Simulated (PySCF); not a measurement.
# Si, Si⁺: excitation energies in aug-cc-pVTZ-DK, part 3 of 4

Each state of silicon is computed at each level; their differences give the excitation energy. How far do the methods differ?

PySCF 2.14.0; aug-cc-pVTZ-DK, scalar relativity by spin-free X2C-1e. The scripts are equivalent inputs of a driver's runs. Earlier steps stand in the parts before.

## (6) Si [Ne] 3s1 3p3: the ladder of methods

**UHF**

File input.py:

```python
from pyscf import gto, scf, dft, mp, cc
import basis_set_exchange as bse
mol = gto.M(atom="Si 0 0 0", charge=0, spin=4, symmetry="D2h",
            basis=gto.basis.parse(bse.get_basis("aug-cc-pVTZ-DK", elements=["Si"], fmt="nwchem")),
            nucmod="G")
mf = scf.UHF(mol).sfx2c1e()
mf.irrep_nelec = {'Ag': (3, 2), 'B1u': (2, 1), 'B2u': (2, 1), 'B3u': (2, 1)}
mf.kernel()
```

Log:

```text
damping factor = 0
level_shift factor = 0
DIIS = <class 'pyscf.scf.diis.CDIIS'>
diis_start_cycle = 1
diis_space = 10
diis_damp = 0
SCF conv_tol = 1e-09
SCF conv_tol_grad = None
number electrons alpha = 9  beta = 5
cycle= 1 E= -289.361042968079  delta_E= -3.84e-10  |g|= 4.83e-06  |ddm|= 9.71e-05
converged SCF energy = -289.361042968079  <S^2> = 6.0000506  2S+1 = 5.0000202
```

CPU time 0.62 s on a shared host, the integrals not counted.

Orbital energies by shell (radii are means over both spins):

| shell | electrons | mean orbital energy (eV) | spread (eV) | rms radius (bohr) |
| --- | --- | --- | --- | --- |
| 1s α | 1 | -1877.9 | 0 | 0.129 |
| 1s β | 1 | -1877.1 | 0 | 0.129 |
| 2s α | 1 | -169.39 | 0 | 0.613 |
| 2s β | 1 | -168.14 | 0 | 0.613 |
| 2p α | 3 | -117.18 | 0 | 0.598 |
| 2p β | 3 | -115.95 | 0 | 0.598 |
| 3s α | 1 | -19.747 | 0 | 2.32 |
| 3p α | 3 | -9.472 | 0 | 2.84 |

⟨S²⟩ = 6.000, ⟨L²⟩ = 0.00.

Spin-orbit constants on these orbitals (cm⁻¹; bare nucleus, screened nucleus, mean field): 3p 186.2, 159.6, 144.7.

**LDA**

input.py differs from the last one in:

```diff
@@ -5,3 +5,3 @@
             nucmod="G")
-mf = scf.UHF(mol).sfx2c1e()
+mf = dft.UKS(mol, xc="LDA,VWN").sfx2c1e()
 mf.irrep_nelec = {'Ag': (3, 2), 'B1u': (2, 1), 'B2u': (2, 1), 'B3u': (2, 1)}
```

Log:

```text
damping factor = 0
level_shift factor = 0
DIIS = <class 'pyscf.scf.diis.CDIIS'>
diis_start_cycle = 1
diis_space = 10
diis_damp = 0
SCF conv_tol = 1e-09
SCF conv_tol_grad = None
number electrons alpha = 9  beta = 5
XC functionals = LDA,VWN
    P. A. M. Dirac.,  Math. Proc. Cambridge Philos. Soc. 26, 376 (1930)
    F. Bloch.,  Z. Phys. 57, 545 (1929)
    S. H. Vosko, L. Wilk, and M. Nusair.,  Can. J. Phys. 58, 1200 (1980)
cycle= 1 E= -288.65041389347  delta_E= -0.0085  |g|= 0.0487  |ddm|= 0.365
cycle= 2 E= -288.650665144436  delta_E= -0.000251  |g|= 0.0221  |ddm|= 0.0558
cycle= 3 E= -288.65073529283  delta_E= -7.01e-05  |g|= 0.00123  |ddm|= 0.0189
cycle= 4 E= -288.650736425148  delta_E= -1.13e-06  |g|= 2.45e-05  |ddm|= 0.00573
cycle= 5 E= -288.650736425524  delta_E= -3.76e-10  |g|= 8.4e-07  |ddm|= 9.96e-05
converged SCF energy = -288.650736425524  <S^2> = 6.0000374  2S+1 = 5.000015
```

It used 0.34 s of CPU time after the integrals (shared host).

**PBE**

input.py differs from the last one in:

```diff
@@ -5,3 +5,3 @@
             nucmod="G")
-mf = dft.UKS(mol, xc="LDA,VWN").sfx2c1e()
+mf = dft.UKS(mol, xc="PBE").sfx2c1e()
 mf.irrep_nelec = {'Ag': (3, 2), 'B1u': (2, 1), 'B2u': (2, 1), 'B3u': (2, 1)}
```

Log:

```text
damping factor = 0
level_shift factor = 0
DIIS = <class 'pyscf.scf.diis.CDIIS'>
diis_start_cycle = 1
diis_space = 10
diis_damp = 0
SCF conv_tol = 1e-09
SCF conv_tol_grad = None
number electrons alpha = 9  beta = 5
XC functionals = PBE
    J. P. Perdew, K. Burke, and M. Ernzerhof.,  Phys. Rev. Lett. 77, 3865 (1996)
    J. P. Perdew, K. Burke, and M. Ernzerhof.,  Phys. Rev. Lett. 78, 1396 (1997)
    J. P. Perdew, K. Burke, and M. Ernzerhof.,  Phys. Rev. Lett. 77, 3865 (1996)
    J. P. Perdew, K. Burke, and M. Ernzerhof.,  Phys. Rev. Lett. 78, 1396 (1997)
cycle= 1 E= -289.68029008001  delta_E= -0.00433  |g|= 0.0336  |ddm|= 0.203
cycle= 2 E= -289.680419144949  delta_E= -0.000129  |g|= 0.0145  |ddm|= 0.0445
cycle= 3 E= -289.68044830474  delta_E= -2.92e-05  |g|= 0.000669  |ddm|= 0.0108
cycle= 4 E= -289.680448649245  delta_E= -3.45e-07  |g|= 8.47e-05  |ddm|= 0.0036
cycle= 5 E= -289.680448654981  delta_E= -5.74e-09  |g|= 4.97e-07  |ddm|= 0.000436
cycle= 6 E= -289.680448654981  delta_E= 5.68e-14  |g|= 9.17e-09  |ddm|= 1.91e-06
converged SCF energy = -289.680448654981  <S^2> = 6.0000099  2S+1 = 5.000004
```

It used 0.83 s of CPU time after the integrals (shared host).

**PBE0**

input.py differs from the last one in:

```diff
@@ -5,3 +5,3 @@
             nucmod="G")
-mf = dft.UKS(mol, xc="PBE").sfx2c1e()
+mf = dft.UKS(mol, xc="PBE0").sfx2c1e()
 mf.irrep_nelec = {'Ag': (3, 2), 'B1u': (2, 1), 'B2u': (2, 1), 'B3u': (2, 1)}
```

Log:

```text
damping factor = 0
level_shift factor = 0
DIIS = <class 'pyscf.scf.diis.CDIIS'>
diis_start_cycle = 1
diis_space = 10
diis_damp = 0
SCF conv_tol = 1e-09
SCF conv_tol_grad = None
number electrons alpha = 9  beta = 5
XC functionals = PBE0
    C. Adamo and V. Barone.,  J. Chem. Phys. 110, 6158 (1999)
    M. Ernzerhof and G. E. Scuseria.,  J. Chem. Phys. 110, 5029 (1999)
cycle= 1 E= -289.711984951632  delta_E= -0.00232  |g|= 0.0179  |ddm|= 0.14
cycle= 2 E= -289.712031792984  delta_E= -4.68e-05  |g|= 0.00621  |ddm|= 0.0244
cycle= 3 E= -289.712037312233  delta_E= -5.52e-06  |g|= 0.000282  |ddm|= 0.00516
cycle= 4 E= -289.712037350895  delta_E= -3.87e-08  |g|= 5.38e-05  |ddm|= 0.00103
cycle= 5 E= -289.712037352382  delta_E= -1.49e-09  |g|= 2.11e-06  |ddm|= 0.000186
cycle= 6 E= -289.712037352386  delta_E= -4.04e-12  |g|= 4.67e-08  |ddm|= 1.45e-05
converged SCF energy = -289.712037352386  <S^2> = 6.0000082  2S+1 = 5.0000033
```

It used 0.8 s of CPU time after the integrals (shared host).

**r2SCAN**

input.py differs from the last one in:

```diff
@@ -5,3 +5,3 @@
             nucmod="G")
-mf = dft.UKS(mol, xc="PBE0").sfx2c1e()
+mf = dft.UKS(mol, xc="R2SCAN").sfx2c1e()
 mf.irrep_nelec = {'Ag': (3, 2), 'B1u': (2, 1), 'B2u': (2, 1), 'B3u': (2, 1)}
```

Log:

```text
damping factor = 0
level_shift factor = 0
DIIS = <class 'pyscf.scf.diis.CDIIS'>
diis_start_cycle = 1
diis_space = 10
diis_damp = 0
SCF conv_tol = 1e-09
SCF conv_tol_grad = None
number electrons alpha = 9  beta = 5
XC functionals = R2SCAN
    J. W. Furness, A. D. Kaplan, J. Ning, J. P. Perdew, and J. Sun.,  J. Phys. Chem. Lett. 11, 8208-8215 (2020)
    J. W. Furness, A. D. Kaplan, J. Ning, J. P. Perdew, and J. Sun.,  J. Phys. Chem. Lett. 11, 9248-9248 (2020)
    J. W. Furness, A. D. Kaplan, J. Ning, J. P. Perdew, and J. Sun.,  J. Phys. Chem. Lett. 11, 8208-8215 (2020)
    J. W. Furness, A. D. Kaplan, J. Ning, J. P. Perdew, and J. Sun.,  J. Phys. Chem. Lett. 11, 9248-9248 (2020)
cycle= 1 E= -289.818512973222  delta_E= -0.00217  |g|= 0.0105  |ddm|= 0.142
cycle= 2 E= -289.818544532292  delta_E= -3.16e-05  |g|= 0.00283  |ddm|= 0.0448
cycle= 3 E= -289.818546028824  delta_E= -1.5e-06  |g|= 0.000132  |ddm|= 0.00469
cycle= 4 E= -289.818546035939  delta_E= -7.11e-09  |g|= 5.15e-05  |ddm|= 0.000337
cycle= 5 E= -289.818546037209  delta_E= -1.27e-09  |g|= 1.02e-06  |ddm|= 0.000174
cycle= 6 E= -289.818546037209  delta_E= -3.41e-13  |g|= 1.87e-08  |ddm|= 2.61e-06
converged SCF energy = -289.818546037209  <S^2> = 6.0000665  2S+1 = 5.0000266
```

It used 1.8 s of CPU time after the integrals (shared host).

**wB97M-V**

input.py differs from the last one in:

```diff
@@ -5,3 +5,3 @@
             nucmod="G")
-mf = dft.UKS(mol, xc="R2SCAN").sfx2c1e()
+mf = dft.UKS(mol, xc="WB97M_V").sfx2c1e()
 mf.irrep_nelec = {'Ag': (3, 2), 'B1u': (2, 1), 'B2u': (2, 1), 'B3u': (2, 1)}
```

Log:

```text
damping factor = 0
level_shift factor = 0
DIIS = <class 'pyscf.scf.diis.CDIIS'>
diis_start_cycle = 1
diis_space = 10
diis_damp = 0
SCF conv_tol = 1e-09
SCF conv_tol_grad = None
number electrons alpha = 9  beta = 5
XC functionals = WB97M_V
    N. Mardirossian and M. Head-Gordon.,  J. Chem. Phys. 144, 214110 (2016)
NLC functional = WB97M_V
cycle= 1 E= -289.792585383985  delta_E= -0.00471  |g|= 0.0181  |ddm|= 0.272
cycle= 2 E= -289.792709738785  delta_E= -0.000124  |g|= 0.00534  |ddm|= 0.0386
cycle= 3 E= -289.792720070463  delta_E= -1.03e-05  |g|= 0.000871  |ddm|= 0.00997
cycle= 4 E= -289.792721582702  delta_E= -1.51e-06  |g|= 0.000107  |ddm|= 0.00614
cycle= 5 E= -289.792721618729  delta_E= -3.6e-08  |g|= 6.2e-06  |ddm|= 0.00118
cycle= 6 E= -289.792721618816  delta_E= -8.77e-11  |g|= 4.17e-07  |ddm|= 5.66e-05
converged SCF energy = -289.792721618816  <S^2> = 6.0000035  2S+1 = 5.0000014
```

It used 1.8 s of CPU time after the integrals (shared host).

**B97-3**

input.py differs from the last one in:

```diff
@@ -5,3 +5,3 @@
             nucmod="G")
-mf = dft.UKS(mol, xc="WB97M_V").sfx2c1e()
+mf = dft.UKS(mol, xc="HYB_GGA_XC_B97_3").sfx2c1e()
 mf.irrep_nelec = {'Ag': (3, 2), 'B1u': (2, 1), 'B2u': (2, 1), 'B3u': (2, 1)}
```

Log:

```text
damping factor = 0
level_shift factor = 0
DIIS = <class 'pyscf.scf.diis.CDIIS'>
diis_start_cycle = 1
diis_space = 10
diis_damp = 0
SCF conv_tol = 1e-09
SCF conv_tol_grad = None
number electrons alpha = 9  beta = 5
XC functionals = HYB_GGA_XC_B97_3
    T. W. Keal and D. J. Tozer.,  J. Chem. Phys. 123, 121103 (2005)
cycle= 1 E= -289.784662150118  delta_E= -0.00224  |g|= 0.0174  |ddm|= 0.201
cycle= 2 E= -289.784703306064  delta_E= -4.12e-05  |g|= 0.00575  |ddm|= 0.0243
cycle= 3 E= -289.784708093066  delta_E= -4.79e-06  |g|= 0.000349  |ddm|= 0.00492
cycle= 4 E= -289.784708132048  delta_E= -3.9e-08  |g|= 5.49e-05  |ddm|= 0.000876
cycle= 5 E= -289.784708133457  delta_E= -1.41e-09  |g|= 1.54e-06  |ddm|= 0.000162
cycle= 6 E= -289.784708133458  delta_E= -7.96e-13  |g|= 5.48e-08  |ddm|= 3.76e-06
converged SCF energy = -289.784708133458  <S^2> = 6.0000386  2S+1 = 5.0000154
```

It used 0.75 s of CPU time after the integrals (shared host).

**wB97X**

input.py differs from the last one in:

```diff
@@ -5,3 +5,3 @@
             nucmod="G")
-mf = dft.UKS(mol, xc="HYB_GGA_XC_B97_3").sfx2c1e()
+mf = dft.UKS(mol, xc="WB97X").sfx2c1e()
 mf.irrep_nelec = {'Ag': (3, 2), 'B1u': (2, 1), 'B2u': (2, 1), 'B3u': (2, 1)}
```

Log:

```text
damping factor = 0
level_shift factor = 0
DIIS = <class 'pyscf.scf.diis.CDIIS'>
diis_start_cycle = 1
diis_space = 10
diis_damp = 0
SCF conv_tol = 1e-09
SCF conv_tol_grad = None
number electrons alpha = 9  beta = 5
XC functionals = WB97X
    J.-D. Chai and M. Head-Gordon.,  J. Chem. Phys. 128, 084106 (2008)
cycle= 1 E= -289.817462531319  delta_E= -0.00158  |g|= 0.0122  |ddm|= 0.153
cycle= 2 E= -289.817494420966  delta_E= -3.19e-05  |g|= 0.00384  |ddm|= 0.0222
cycle= 3 E= -289.817497058441  delta_E= -2.64e-06  |g|= 0.000283  |ddm|= 0.0041
cycle= 4 E= -289.817497218303  delta_E= -1.6e-07  |g|= 4.78e-05  |ddm|= 0.00216
cycle= 5 E= -289.817497224856  delta_E= -6.55e-09  |g|= 4.26e-06  |ddm|= 0.000469
cycle= 6 E= -289.817497224901  delta_E= -4.51e-11  |g|= 4.5e-07  |ddm|= 3.61e-05
converged SCF energy = -289.817497224901  <S^2> = 6.0000642  2S+1 = 5.0000257
```

CPU time 0.82 s on a shared host, the integrals not counted.

**LC-wPBE**

input.py differs from the last one in:

```diff
@@ -5,3 +5,3 @@
             nucmod="G")
-mf = dft.UKS(mol, xc="WB97X").sfx2c1e()
+mf = dft.UKS(mol, xc="LC_WPBE").sfx2c1e()
 mf.irrep_nelec = {'Ag': (3, 2), 'B1u': (2, 1), 'B2u': (2, 1), 'B3u': (2, 1)}
```

Log:

```text
damping factor = 0
level_shift factor = 0
DIIS = <class 'pyscf.scf.diis.CDIIS'>
diis_start_cycle = 1
diis_space = 10
diis_damp = 0
SCF conv_tol = 1e-09
SCF conv_tol_grad = None
number electrons alpha = 9  beta = 5
XC functionals = LC_WPBE
    O. A. Vydrov and G. E. Scuseria.,  J. Chem. Phys. 125, 234109 (2006)
cycle= 1 E= -289.739241598544  delta_E= -0.00425  |g|= 0.0276  |ddm|= 0.204
cycle= 2 E= -289.739364405204  delta_E= -0.000123  |g|= 0.00969  |ddm|= 0.0387
cycle= 3 E= -289.739377743263  delta_E= -1.33e-05  |g|= 0.000382  |ddm|= 0.00647
cycle= 4 E= -289.739377876925  delta_E= -1.34e-07  |g|= 4.54e-05  |ddm|= 0.00179
cycle= 5 E= -289.739377880696  delta_E= -3.77e-09  |g|= 2.31e-06  |ddm|= 0.000353
cycle= 6 E= -289.739377880708  delta_E= -1.21e-11  |g|= 3.46e-07  |ddm|= 1.71e-05
converged SCF energy = -289.739377880708  <S^2> = 6.0000043  2S+1 = 5.0000017
```

CPU time 0.99 s on a shared host, the integrals not counted.

## (7) Si [Ne] 3s1 3p3, continued

**MP2 (valence)**

Edit input.py of step 6 so:

```diff
@@ -5,4 +5,5 @@
             nucmod="G")
-mf = dft.UKS(mol, xc="LC_WPBE").sfx2c1e()
+mf = scf.UHF(mol).sfx2c1e()
 mf.irrep_nelec = {'Ag': (3, 2), 'B1u': (2, 1), 'B2u': (2, 1), 'B3u': (2, 1)}
 mf.kernel()
+mp.UMP2(mf, frozen=5).kernel()
```

The driver printed no log here.

It used 0.01 s of CPU time after the integrals (shared host).

With 4 electrons correlated, the MP2 correlation energy is -0.02170 hartree (-0.02170 same spin, 0.00000 opposite spin); the SCS form gives -0.00723. Largest pairs of shells: 3p-3p -0.0177, 3s-3p -0.0040, 3s-3s 0.0000.

(Part 3 of 4 ends here.)
